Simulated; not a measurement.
Born–Oppenheimer molecular dynamics of a periodic cell of 27 atoms, Li₃Sc₄Si₄O₁₆ (host LiScSiO4, host structure Pnma, one Li atom removed), cell charge -1. It starts from an unrelaxed structure (largest force component 1.74 eV/Å).

Level of theory: DFT PBEsol, scalar-relativistic, plane waves, PAW. Settings: accuracy low, cutoff 420 eV, k mesh 1x2x2, fermi-dirac smearing 0.05 eV, no spin polarisation.

| Property | Result |
| --- | --- |
| ensemble | NVT, Nosé–Hoover chain |
| time step | 1.5 fs |
| steps asked | 90 |
| set temperature | 500 K |
| thermostat | time constant 50 fs, chain length 3 |
| seed | 694488 |

Frames 3 fs apart, positions in Å, forces in eV/Å.

Velocities at 0.0 fs (Å/ps):

```
Li 15.57 -1.82 -2.63
Li 5.59 -0.35 1.66
Li -2.99 3.26 3.90
Sc 0.90 3.62 2.79
Sc 1.07 0.47 -7.30
Sc -0.55 0.25 3.49
Sc -1.52 1.10 3.07
Si -0.67 0.08 1.25
Si 0.24 1.08 -1.61
Si 0.75 3.57 -2.28
Si 2.04 2.97 -2.08
O 1.08 -2.67 2.35
O 3.39 1.56 -4.37
O -1.56 -8.80 -2.00
O 0.27 5.35 3.74
O -0.74 1.49 1.03
O -3.64 -3.09 -8.34
O -4.48 -0.84 4.54
O -2.19 -2.79 -1.47
O 6.89 -15.21 -6.65
O -0.49 -4.71 6.99
O -5.54 1.58 9.53
O 1.84 -0.41 -5.58
O -15.27 -11.17 -6.52
O 6.40 1.91 3.04
O -4.19 -0.90 -1.60
O 6.49 9.44 6.54
```

```xyz
27
Lattice="10.3072 0.0000 0.0000 0.0000 5.9006 0.0000 0.0000 0.0000 4.7611" Properties=species:S:1:pos:R:3:forces:R:3 time_fs=0.0 energy_less_start_eV=0.000 T=500
Li 0.000 2.950 0.000 0.00 0.00 0.00
Li 5.154 0.000 2.381 0.00 0.00 0.00
Li 5.154 2.950 2.381 0.00 0.00 0.00
Sc 2.820 4.425 0.059 -1.73 0.41 -0.02
Sc 7.487 1.475 4.702 1.73 -0.41 0.02
Sc 2.333 1.475 2.440 -1.74 -0.43 -0.08
Sc 7.974 4.425 2.321 1.74 0.43 0.08
Si 0.913 4.425 2.723 -0.62 0.87 0.35
Si 9.395 1.475 2.038 0.62 -0.87 -0.35
Si 4.241 1.475 0.342 -0.53 -0.06 0.39
Si 6.066 4.425 4.419 0.53 0.06 -0.39
O 1.007 4.425 1.133 0.93 -0.51 -0.29
O 9.300 1.475 3.628 -0.93 0.51 0.29
O 4.146 1.475 3.514 0.35 0.04 -0.42
O 6.161 4.425 1.248 -0.35 -0.04 0.42
O 4.587 4.425 3.780 -0.17 -0.03 -0.18
O 5.720 1.475 0.981 0.17 0.03 0.18
O 0.567 1.475 1.399 0.93 0.59 0.67
O 9.741 4.425 3.362 -0.93 -0.59 -0.67
O 1.722 5.675 3.448 1.16 0.20 -0.31
O 8.585 2.725 1.313 -0.64 0.48 -0.30
O 3.432 0.226 1.067 0.40 -0.12 -0.06
O 6.875 3.176 3.694 -0.34 -0.13 0.05
O 8.585 0.226 1.313 -1.16 -0.20 0.31
O 1.722 3.176 3.448 0.64 -0.48 0.30
O 6.875 5.675 3.694 -0.40 0.12 0.06
O 3.432 2.725 1.067 0.34 0.13 -0.05
27
Lattice="10.3072 0.0000 0.0000 0.0000 5.9006 0.0000 0.0000 0.0000 4.7611" Properties=species:S:1:pos:R:3:forces:R:3 time_fs=3.0 energy_less_start_eV=0.012 T=497
Li 0.047 2.945 -0.008 -0.09 0.00 0.06
Li 5.170 -0.001 2.385 -0.07 0.01 -0.07
Li 5.145 2.960 2.392 -0.01 0.01 -0.08
Sc 2.821 4.437 0.067 -1.55 0.36 0.03
Sc 7.492 1.476 4.680 1.63 -0.43 0.26
Sc 2.330 1.476 2.450 -1.54 -0.42 -0.16
Sc 7.971 4.429 2.331 1.65 0.27 -0.16
Si 0.910 4.427 2.727 -0.70 0.14 0.13
Si 9.396 1.477 2.033 -0.29 -1.70 -0.59
Si 4.242 1.486 0.336 -1.23 -0.25 0.73
Si 6.073 4.434 4.412 0.17 -0.37 0.36
O 1.013 4.416 1.139 0.79 -0.52 -0.40
O 9.307 1.481 3.616 -0.95 0.35 0.64
O 4.142 1.449 3.506 0.29 0.20 -0.22
O 6.161 4.441 1.260 -0.39 -0.20 -0.28
O 4.585 4.430 3.783 0.03 -0.10 -0.11
O 5.710 1.466 0.957 0.74 0.09 0.35
O 0.556 1.474 1.415 1.40 0.45 0.32
O 9.732 4.415 3.355 -0.61 -0.51 -0.55
O 1.746 5.631 3.427 1.26 1.21 0.05
O 8.582 2.712 1.333 -0.85 0.65 -0.67
O 3.417 0.230 1.095 0.62 0.36 -0.51
O 6.880 3.174 3.678 -0.53 0.03 0.33
O 8.537 0.192 1.295 -0.29 0.89 0.69
O 1.742 3.180 3.457 0.31 -0.63 0.21
O 6.862 5.673 3.689 -0.11 0.47 -0.09
O 3.452 2.753 1.086 0.33 -0.36 -0.25
27
Lattice="10.3072 0.0000 0.0000 0.0000 5.9006 0.0000 0.0000 0.0000 4.7611" Properties=species:S:1:pos:R:3:forces:R:3 time_fs=6.0 energy_less_start_eV=0.148 T=457
Li 0.092 2.939 -0.015 -0.17 -0.02 0.11
Li 5.186 -0.002 2.389 -0.13 0.02 -0.13
Li 5.136 2.970 2.403 -0.02 0.02 -0.14
Sc 2.819 4.449 0.076 -1.19 0.28 0.09
Sc 7.500 1.476 4.659 1.35 -0.40 0.47
Sc 2.324 1.475 2.460 -1.16 -0.38 -0.21
Sc 7.971 4.433 2.340 1.34 0.06 -0.38
Si 0.904 4.428 2.732 -0.61 -0.55 -0.09
Si 9.396 1.473 2.025 -1.01 -2.01 -0.60
Si 4.239 1.495 0.332 -1.55 -0.35 0.86
Si 6.080 4.442 4.407 -0.30 -0.76 0.99
O 1.023 4.404 1.143 0.57 -0.50 -0.36
O 9.310 1.489 3.607 -0.88 0.17 0.76
O 4.140 1.424 3.498 0.20 0.35 0.07
O 6.159 4.456 1.270 -0.37 -0.33 -0.82
O 4.582 4.434 3.785 0.21 -0.16 -0.02
O 5.704 1.457 0.934 1.12 0.13 0.44
O 0.553 1.476 1.432 1.59 0.30 -0.01
O 9.720 4.403 3.346 -0.16 -0.39 -0.40
O 1.776 5.593 3.407 1.18 1.99 0.34
O 8.574 2.703 1.350 -0.89 0.65 -0.94
O 3.404 0.237 1.121 0.71 0.66 -0.89
O 6.881 3.173 3.663 -0.63 0.15 0.56
O 8.487 0.164 1.280 0.47 1.67 0.85
O 1.765 3.181 3.469 -0.12 -0.65 0.10
O 6.848 5.673 3.684 0.21 0.78 -0.25
O 3.474 2.780 1.104 0.24 -0.74 -0.42
27
Lattice="10.3072 0.0000 0.0000 0.0000 5.9006 0.0000 0.0000 0.0000 4.7611" Properties=species:S:1:pos:R:3:forces:R:3 time_fs=9.0 energy_less_start_eV=0.299 T=412
Li 0.135 2.934 -0.021 -0.24 -0.05 0.16
Li 5.200 -0.003 2.392 -0.17 0.05 -0.17
Li 5.126 2.980 2.412 -0.02 0.02 -0.18
Sc 2.815 4.461 0.084 -0.70 0.19 0.13
Sc 7.511 1.476 4.638 0.91 -0.31 0.64
Sc 2.316 1.474 2.470 -0.67 -0.32 -0.22
Sc 7.974 4.438 2.348 0.84 -0.18 -0.55
Si 0.897 4.429 2.736 -0.22 -0.96 -0.21
Si 9.394 1.463 2.016 -1.44 -1.90 -0.50
Si 4.232 1.504 0.331 -1.36 -0.40 0.86
Si 6.087 4.447 4.404 -0.72 -0.96 1.33
O 1.036 4.389 1.145 0.28 -0.44 -0.21
O 9.308 1.498 3.603 -0.70 -0.02 0.62
O 4.139 1.401 3.490 0.08 0.51 0.41
O 6.154 4.469 1.276 -0.28 -0.45 -1.09
O 4.581 4.436 3.787 0.32 -0.21 0.08
O 5.704 1.449 0.914 1.17 0.16 0.43
O 0.558 1.479 1.449 1.35 0.16 -0.23
O 9.707 4.388 3.335 0.34 -0.23 -0.21
O 1.813 5.566 3.388 0.81 2.28 0.42
O 8.562 2.697 1.361 -0.72 0.47 -1.05
O 3.396 0.247 1.141 0.68 0.76 -1.16
O 6.880 3.172 3.651 -0.63 0.25 0.71
O 8.440 0.144 1.270 1.13 2.15 0.90
O 1.787 3.178 3.480 -0.59 -0.53 0.00
O 6.835 5.678 3.678 0.48 0.89 -0.35
O 3.498 2.802 1.120 0.06 -0.94 -0.55
27
Lattice="10.3072 0.0000 0.0000 0.0000 5.9006 0.0000 0.0000 0.0000 4.7611" Properties=species:S:1:pos:R:3:forces:R:3 time_fs=12.0 energy_less_start_eV=0.416 T=378
Li 0.176 2.927 -0.025 -0.30 -0.10 0.21
Li 5.213 -0.003 2.392 -0.21 0.08 -0.19
Li 5.116 2.990 2.418 -0.01 0.00 -0.20
Sc 2.809 4.474 0.093 -0.14 0.08 0.14
Sc 7.523 1.475 4.619 0.35 -0.16 0.77
Sc 2.306 1.472 2.479 -0.10 -0.25 -0.20
Sc 7.978 4.442 2.355 0.23 -0.40 -0.70
Si 0.890 4.426 2.740 0.49 -1.01 -0.20
Si 9.387 1.448 2.006 -1.51 -1.47 -0.39
Si 4.221 1.512 0.333 -0.71 -0.43 0.77
Si 6.091 4.450 4.406 -0.98 -0.91 1.29
O 1.051 4.372 1.146 -0.04 -0.36 0.01
O 9.302 1.506 3.602 -0.43 -0.19 0.26
O 4.138 1.380 3.485 -0.05 0.67 0.71
O 6.149 4.480 1.276 -0.13 -0.53 -1.07
O 4.581 4.438 3.789 0.32 -0.23 0.15
O 5.710 1.442 0.896 0.87 0.20 0.34
O 0.571 1.483 1.464 0.66 0.02 -0.33
O 9.695 4.372 3.323 0.80 -0.06 0.02
O 1.855 5.551 3.372 0.13 2.04 0.32
O 8.545 2.694 1.367 -0.40 0.19 -1.02
O 3.392 0.261 1.155 0.55 0.68 -1.32
O 6.874 3.173 3.644 -0.52 0.33 0.76
O 8.398 0.136 1.265 1.68 2.36 0.91
O 1.805 3.173 3.492 -1.02 -0.30 -0.06
O 6.824 5.687 3.669 0.62 0.72 -0.35
O 3.522 2.820 1.133 -0.18 -0.97 -0.63
27
Lattice="10.3072 0.0000 0.0000 0.0000 5.9006 0.0000 0.0000 0.0000 4.7611" Properties=species:S:1:pos:R:3:forces:R:3 time_fs=15.0 energy_less_start_eV=0.521 T=348
Li 0.212 2.920 -0.026 -0.35 -0.15 0.26
Li 5.222 -0.002 2.390 -0.22 0.12 -0.19
Li 5.107 3.001 2.422 0.02 -0.03 -0.19
Sc 2.804 4.487 0.102 0.41 -0.02 0.12
Sc 7.536 1.473 4.602 -0.28 0.02 0.87
Sc 2.296 1.470 2.488 0.48 -0.16 -0.15
Sc 7.983 4.445 2.361 -0.39 -0.59 -0.80
Si 0.884 4.420 2.743 1.35 -0.83 -0.13
Si 9.375 1.427 1.994 -1.30 -0.85 -0.25
Si 4.207 1.518 0.336 0.23 -0.42 0.61
Si 6.092 4.449 4.411 -1.05 -0.61 0.89
O 1.065 4.352 1.147 -0.33 -0.26 0.22
O 9.293 1.514 3.602 -0.11 -0.35 -0.21
O 4.137 1.363 3.483 -0.18 0.82 0.91
O 6.142 4.487 1.271 0.05 -0.56 -0.76
O 4.583 4.439 3.792 0.22 -0.24 0.18
O 5.721 1.436 0.880 0.37 0.25 0.22
O 0.587 1.487 1.478 -0.29 -0.11 -0.38
O 9.689 4.356 3.310 1.11 0.10 0.23
O 1.897 5.547 3.357 -0.69 1.45 0.15
O 8.526 2.692 1.367 -0.02 -0.09 -0.90
O 3.390 0.279 1.163 0.35 0.45 -1.35
O 6.866 3.176 3.640 -0.33 0.38 0.73
O 8.366 0.141 1.265 2.09 2.27 0.92
O 1.818 3.166 3.503 -1.34 -0.01 -0.09
O 6.817 5.700 3.659 0.64 0.29 -0.24
O 3.545 2.832 1.142 -0.45 -0.85 -0.65
27
Lattice="10.3072 0.0000 0.0000 0.0000 5.9006 0.0000 0.0000 0.0000 4.7611" Properties=species:S:1:pos:R:3:forces:R:3 time_fs=18.0 energy_less_start_eV=0.642 T=314
Li 0.245 2.910 -0.024 -0.40 -0.21 0.29
Li 5.229 0.001 2.385 -0.21 0.16 -0.17
Li 5.097 3.011 2.424 0.06 -0.06 -0.17
Sc 2.799 4.500 0.112 0.86 -0.11 0.04
Sc 7.548 1.472 4.585 -0.87 0.23 0.94
Sc 2.287 1.467 2.496 0.97 -0.05 -0.12
Sc 7.987 4.447 2.365 -0.87 -0.73 -0.87
Si 0.882 4.412 2.746 2.08 -0.60 -0.05
Si 9.360 1.405 1.981 -0.88 -0.09 -0.06
Si 4.194 1.523 0.342 1.22 -0.35 0.34
Si 6.090 4.447 4.420 -0.95 -0.19 0.20
O 1.078 4.331 1.150 -0.54 -0.15 0.35
O 9.284 1.520 3.600 0.21 -0.48 -0.66
O 4.136 1.351 3.486 -0.29 0.93 0.96
O 6.136 4.492 1.261 0.23 -0.55 -0.19
O 4.587 4.438 3.797 0.02 -0.22 0.18
O 5.733 1.431 0.865 -0.15 0.28 0.16
O 0.602 1.490 1.490 -1.22 -0.24 -0.43
O 9.688 4.340 3.299 1.22 0.24 0.40
O 1.935 5.550 3.343 -1.41 0.74 0.05
O 8.507 2.689 1.362 0.32 -0.26 -0.73
O 3.390 0.300 1.163 0.09 0.07 -1.23
O 6.857 3.181 3.640 -0.10 0.39 0.62
O 8.345 0.158 1.269 2.28 1.85 0.90
O 1.824 3.159 3.514 -1.51 0.27 -0.08
O 6.814 5.715 3.647 0.57 -0.26 -0.06
O 3.565 2.839 1.148 -0.71 -0.61 -0.61
27
Lattice="10.3072 0.0000 0.0000 0.0000 5.9006 0.0000 0.0000 0.0000 4.7611" Properties=species:S:1:pos:R:3:forces:R:3 time_fs=21.0 energy_less_start_eV=0.761 T=282
Li 0.272 2.898 -0.018 -0.46 -0.24 0.31
Li 5.233 0.005 2.379 -0.19 0.18 -0.13
Li 5.088 3.020 2.424 0.10 -0.08 -0.13
Sc 2.795 4.513 0.121 1.15 -0.21 -0.06
Sc 7.559 1.471 4.571 -1.32 0.42 0.97
Sc 2.280 1.464 2.505 1.28 0.11 -0.14
Sc 7.990 4.447 2.368 -1.13 -0.83 -0.89
Si 0.886 4.401 2.748 2.48 -0.40 0.02
Si 9.341 1.382 1.968 -0.29 0.82 0.24
Si 4.185 1.526 0.348 2.04 -0.19 0.01
Si 6.085 4.445 4.428 -0.74 0.22 -0.58
O 1.088 4.310 1.154 -0.62 -0.04 0.36
O 9.276 1.523 3.596 0.45 -0.58 -0.96
O 4.132 1.343 3.494 -0.37 1.01 0.84
O 6.131 4.494 1.251 0.37 -0.48 0.50
O 4.590 4.436 3.802 -0.25 -0.18 0.12
O 5.745 1.428 0.851 -0.55 0.29 0.17
O 0.610 1.492 1.500 -1.86 -0.36 -0.48
O 9.693 4.325 3.290 1.13 0.37 0.48
O 1.966 5.558 3.330 -1.90 0.07 0.07
O 8.490 2.685 1.353 0.57 -0.27 -0.55
O 3.391 0.321 1.156 -0.21 -0.40 -0.96
O 6.846 3.188 3.644 0.14 0.34 0.46
O 8.336 0.185 1.279 2.14 1.06 0.76
O 1.822 3.153 3.524 -1.49 0.47 -0.05
O 6.813 5.729 3.635 0.45 -0.78 0.12
O 3.582 2.844 1.151 -0.93 -0.32 -0.52
```

Of the whole run (135 fs, mean temperature of the second half 429 K): The conserved energy stayed within 0.34 meV per atom of its start (net change 0.27 meV per atom), so the integration is sound. The mean temperature of the second half is 14 % below the set value. A run of 0.14 ps of so small a system gives no equilibrium averages. Limits of this set-up: coarse k mesh, low accuracy level, charged cell in a uniform background, uncorrected.

The run took 9 min on 1 thread of Arm Neoverse V1 (shared host), peak memory 0.64 GiB.
